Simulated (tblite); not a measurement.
# AgNH4S (SMILES [NH3+][Ag-][SH]): GFN1-xTB

What is the electronic atomisation energy of AgNH4S at GFN1-xTB? 

The results are computed with tblite 0.8.0.

10 further runs of the same task are left out: 10 set aside as unsound or not needed.

## 1. The molecule

AgNH4S: 7 atoms, total charge 0, spin state singlet. As SMILES, `[NH3+][Ag-][SH]`. The shape was relaxed beforehand at GFN1-xTB. This is one conformer, not always the lowest.

Bond lengths: N1–Ag2 2.275 Å, Ag2–S3 2.306 Å, N1–H4 1.005 Å, N1–H5 1.005 Å, N1–H6 1.005 Å, S3–H7 1.322 Å. Angles: N1–Ag2–S3 170.3°, Ag2–N1–H4 110.0°, Ag2–N1–H5 110.3°, Ag2–N1–H6 109.4°, Ag2–S3–H7 97.8°, H4–N1–H5 109.0°, H4–N1–H6 109.0°, H5–N1–H6 109.0°.

## 2. The harmonic vibrations at GFN1-xTB

start.xyz

```xyz
7

N     -1.249028     0.712242    -0.511378
Ag     0.565902    -0.376181     0.322166
S      2.190879    -1.520522     1.490660
H     -1.984934     0.055480    -0.706393
H     -1.007426     1.195594    -1.359285
H     -1.577758     1.380400     0.164276
H      3.123565    -1.515214     0.554156
```

xtb_job.py

```python
"""GFN1-xTB harmonic vibrations"""
import json
import numpy as np
from tblite.interface import Calculator
from tblite.interface import symbols_to_numbers
from ase.data import atomic_masses

symbols = list(map(str, np.loadtxt("start.xyz", skiprows=2, usecols=0, dtype=str, ndmin=1)))
numbers = np.array(symbols_to_numbers(symbols))
positions = np.loadtxt("start.xyz", skiprows=2, usecols=(1, 2, 3), ndmin=2) / 0.5291772

calculator = Calculator("GFN1-xTB", numbers, positions, charge=0, uhf=0)
calculator.set("verbosity", 0)
calculator.set("accuracy", 0.01)
sp = calculator.singlepoint()
h = 0.005  # bohr
n = positions.size
H, D = np.zeros((n, n)), np.zeros((n, 3))
for a in range(n):
    g, d = [], []
    for sign in (1, -1):
        x = positions.ravel().copy()
        x[a] += sign * h
        calculator.update(x.reshape(-1, 3))
        y = calculator.singlepoint()
        g.append(y.get('gradient').ravel())
        d.append(y.get('dipole'))
    H[a], D[a] = (g[0] - g[1]) / (2 * h), (d[0] - d[1]) / (2 * h)
mass = np.repeat(atomic_masses[numbers], 3)
H = (H + H.T) / 2 / np.sqrt(np.outer(mass, mass))
# project out translations and rotations
com = positions - atomic_masses[numbers] @ positions / atomic_masses[numbers].sum()
T = [np.tile(v, len(numbers)) for v in np.eye(3)] + [np.cross(com, v).ravel() for v in np.eye(3)]
U, sv, _ = np.linalg.svd((np.array(T) * np.sqrt(mass)).T)
Q = U[:, (sv > 1e-3 * sv.max()).sum():]
w, V = np.linalg.eigh(Q.T @ H @ Q)
freq = np.sign(w) * np.sqrt(np.abs(w)) * 5140.487
inten = (((Q @ V).T / np.sqrt(mass)) @ D) ** 2
inten = inten.sum(axis=1) * 974.88
print(f"E = {sp.get('energy'):.8f} Eh, max gradient {np.abs(sp.get('gradient')).max():.2e} Eh/bohr")
print("mode   frequency/cm^-1   IR/(km/mol)")
for i, (v, s) in enumerate(zip(freq, inten), 1):
    print(f"{i:4d} {v:14.2f} {s:14.3f}")
zpe = freq[freq > 0].sum() / 2 / 219474.63
print(f"imaginary modes: {(freq < -10).sum()}, zero-point energy {zpe:.6f} Eh = {zpe * 27.211386:.4f} eV")
out = {k: np.asarray(sp.get(k)).tolist() for k in ("energy", "gradient", "charges", "dipole", "orbital-energies", "orbital-occupations")}
out.update(symbols=symbols, positions=(positions * 0.529177210903).tolist(), frequencies=freq.tolist(), intensities=inten.tolist(), zpe=zpe)
json.dump(out, open("results.json", "w"))
```

Command:

```console
$ python xtb_job.py
```

What it wrote:

```text
E = -12.90981234 Eh, max gradient 1.44e-05 Eh/bohr
mode   frequency/cm^-1   IR/(km/mol)
   1          -9.99          7.108
   2          45.16          1.032
   3          75.85         17.235
   4         248.80          1.655
   5         340.53        118.427
   6         346.48        120.337
   7         357.98         36.175
   8         578.12         83.278
   9        1134.58        405.307
  10        1583.70         65.195
  11        1584.67         65.928
  12        2612.09        338.642
  13        3493.45         16.427
  14        3593.77          2.884
  15        3594.40          3.415
imaginary modes: 0, zero-point energy 0.044628 Eh = 1.2144 eV
```

It took 0.5 s on 1 thread of Intel Xeon at 2.70GHz, shared host.

## 3. The Ag atom: the energy at GFN1-xTB

xtb_job.py

```python
import json
import numpy as np
from tblite.interface import Calculator

symbols = ["Ag"]
numbers = np.array([47])
positions = np.array([  # bohr
    [0.000000, 0.000000, 0.000000],
])

calc = Calculator("GFN1-xTB", numbers, positions, charge=0, uhf=1)
calc.set("verbosity", 0)
calc.set("accuracy", 0.1)
calc.add("spin-polarization", 1.0)
wfn = calc.singlepoint()

print(f"Total energy: {wfn.get('energy') * 2625.4996:.8f} kJ/mol")
eps = np.atleast_2d(wfn.get("orbital-energies")) * 27.211386
occ = np.atleast_2d(wfn.get("orbital-occupations"))
filled = occ.sum(axis=0) if eps.shape[0] == 1 else occ[0]
homo = np.nonzero(filled > 0.5)[0].max()
print("  MO   occupation   energy/eV")
for i in range(max(0, homo - 4), min(eps.shape[1], homo + 5)):
    print(f"{i + 1:4d} {filled[i]:10.4f} {eps[0, i]:12.4f}")
mu = wfn.get("dipole") * 2.541746
print(f"dipole: {np.linalg.norm(mu):.4f} D, components " + " ".join(f"{c:.4f}" for c in mu))
q = wfn.get("charges")
print("Charges:", " ".join(f"{s}{i + 1}={c:+.4f}" for i, (s, c) in enumerate(zip(symbols, q))))
out = {k: np.asarray(wfn.get(k)).tolist() for k in ("energy", "gradient", "charges", "dipole", "orbital-energies", "orbital-occupations")}
out.update(symbols=symbols, positions=(positions * 0.529177210903).tolist())
json.dump(out, open("results.json", "w"))
```

Run the same way, it converges to -3.77034 Eh (log not shown).

## 4. The H atom: the energy at GFN1-xTB

start.xyz

```xyz
1

H      0.000000     0.000000     0.000000
```

xtb_job.py

```python
import json
import numpy as np
from ase.io import read
from tblite.ase import TBLite
from ase.units import kcal, mol as mol_
from ase.units import Debye

mol = read("start.xyz")
start = mol.get_positions()

mol.calc = TBLite(
    method="GFN1-xTB",
    charge=0,
    multiplicity=2,
    accuracy=0.1,
    spin_polarization=1.0,
)
print(f"Potential energy: {mol.get_potential_energy() / (kcal / mol_):.6f} kcal/mol")
print(f"Dipole: {np.linalg.norm(mol.get_dipole_moment()) / Debye:.4f} D")
for a, q in zip(mol, mol.get_charges()):
    print(f"{a.symbol}{a.index + 1} {q:+.4f}")
json.dump(dict(energy=mol.get_potential_energy(), forces=mol.get_forces().tolist(), dipole=mol.get_dipole_moment().tolist(), charges=mol.get_charges().tolist(),
               symbols=mol.get_chemical_symbols(), start=start.tolist(), final=mol.positions.tolist()), open("results.json", "w"))
```

Run the same way, it converges to -0.43724 Eh (log not shown).

## 5. The N atom: the energy at GFN1-xTB

geom.xyz

```xyz
1
start geometry
N      0.000000     0.000000     0.000000
```

calc.py

```python
import json
import numpy as np
from tblite.interface import Calculator
from tblite.interface import symbols_to_numbers

symbols = list(map(str, np.loadtxt("geom.xyz", skiprows=2, usecols=0, dtype=str, ndmin=1)))
numbers = np.array(symbols_to_numbers(symbols))
positions = np.loadtxt("geom.xyz", skiprows=2, usecols=(1, 2, 3), ndmin=2) / 0.52917721

tb = Calculator("GFN1-xTB", numbers, positions, charge=0, uhf=3)
tb.set("accuracy", 0.1)
tb.add("spin-polarization", 1.0)
result = tb.singlepoint()

print(f"Total energy: {result.get('energy') * 2625.4996:.8f} kJ/mol")
eps = np.atleast_2d(result.get("orbital-energies")) * 27.211386
occ = np.atleast_2d(result.get("orbital-occupations"))
filled = occ.sum(axis=0) if eps.shape[0] == 1 else occ[0]
homo = np.nonzero(filled > 0.5)[0].max()
print("  MO   occupation   energy/eV")
for i in range(max(0, homo - 4), min(eps.shape[1], homo + 5)):
    print(f"{i + 1:4d} {filled[i]:10.4f} {eps[0, i]:12.4f}")
mu = result.get("dipole") * 2.541746
print(f"Dipole moment: {np.linalg.norm(mu):.4f} D, components " + " ".join(f"{c:.4f}" for c in mu))
q = result.get("charges")
print("Charges:", " ".join(f"{s}{i + 1}={c:+.4f}" for i, (s, c) in enumerate(zip(symbols, q))))
out = {k: np.asarray(result.get(k)).tolist() for k in ("energy", "gradient", "charges", "dipole", "orbital-energies", "orbital-occupations")}
out.update(symbols=symbols, positions=(positions * 0.529177210903).tolist())
json.dump(out, open("results.json", "w"))
```

Run the same way, it converges to -3.00978 Eh (log not shown).

## 6. The S atom: the energy at GFN1-xTB

job.py

```python
import json
import numpy as np
from tblite.interface import Calculator

symbols = ["S"]
numbers = np.array([16])
positions = np.array([  # bohr
    [0.000000, 0.000000, 0.000000],
])

xtb = Calculator("GFN1-xTB", numbers, positions, charge=0, uhf=2)
xtb.set("accuracy", 0.1)
xtb.add("spin-polarization", 1.0)
result = xtb.singlepoint()

print(f"Total energy: {result.get('energy'):.8f} Eh")
eps = np.atleast_2d(result.get("orbital-energies")) * 27.211386
occ = np.atleast_2d(result.get("orbital-occupations"))
filled = occ.sum(axis=0) if eps.shape[0] == 1 else occ[0]
homo = np.nonzero(filled > 0.5)[0].max()
print(f"HOMO {eps[0, homo]:.4f} eV")
if homo + 1 < eps.shape[1]:
    print(f"LUMO {eps[0, homo + 1]:.4f} eV, gap {eps[0, homo + 1] - eps[0, homo]:.4f} eV")
mu = result.get("dipole") * 2.541746
print(f"Dipole moment: {np.linalg.norm(mu):.4f} D, components " + " ".join(f"{c:.4f}" for c in mu))
q = result.get("charges")
print("Charges:", " ".join(f"{s}{i + 1}={c:+.4f}" for i, (s, c) in enumerate(zip(symbols, q))))
out = {k: np.asarray(result.get(k)).tolist() for k in ("energy", "gradient", "charges", "dipole", "orbital-energies", "orbital-occupations")}
out.update(symbols=symbols, positions=(positions * 0.529177210903).tolist())
json.dump(out, open("results.json", "w"))
```

Run the same way, it converges to -3.56511 Eh (log not shown).

## 7. Outcome

Level: GFN1-xTB.

```
                                      quantity                 value
                        molecule: total energy          -12.90981 Eh
                       molecule: dipole moment                8.61 D
                         molecule: HOMO energy              -9.16 eV
                         molecule: LUMO energy              -5.08 eV
                       molecule: HOMO–LUMO gap               4.08 eV
            molecule: largest force on an atom            0.001 eV/Å
          molecule: lowest harmonic wavenumber  10i cm⁻¹ (imaginary)
         molecule: highest harmonic wavenumber             3594 cm⁻¹
                         Ag atom: total energy           -3.77034 Eh
                        Ag atom: dipole moment                0.00 D
Ag atom: HOMO energy (as the program lists it)              -7.13 eV
Ag atom: LUMO energy (as the program lists it)              -4.45 eV
             Ag atom: largest force on an atom            0.000 eV/Å
                          H atom: total energy           -0.43724 Eh
                         H atom: dipole moment                0.00 D
              H atom: largest force on an atom            0.000 eV/Å
                          N atom: total energy           -3.00978 Eh
                         N atom: dipole moment                0.00 D
 N atom: HOMO energy (as the program lists it)             -14.97 eV
              N atom: largest force on an atom            0.000 eV/Å
                          S atom: total energy           -3.56511 Eh
                         S atom: dipole moment                0.00 D
 S atom: HOMO energy (as the program lists it)             -12.96 eV
 S atom: LUMO energy (as the program lists it)              -2.37 eV
              S atom: largest force on an atom            0.000 eV/Å
                 electronic atomisation energy             22.194 eV
```

Taking the molecule apart into free atoms costs 22.19 eV (512 kcal/mol), before zero-point energy and without spin-orbit coupling. Tight-binding and semi-empirical models aren't fitted to free atoms, so this value can be far from the true one. 1 mode is imaginary (lowest 10i cm⁻¹); so small a value may be numerical noise or a very soft motion. Mulliken charges (molecule) run from -0.49 on N1 to +0.21 on H6.
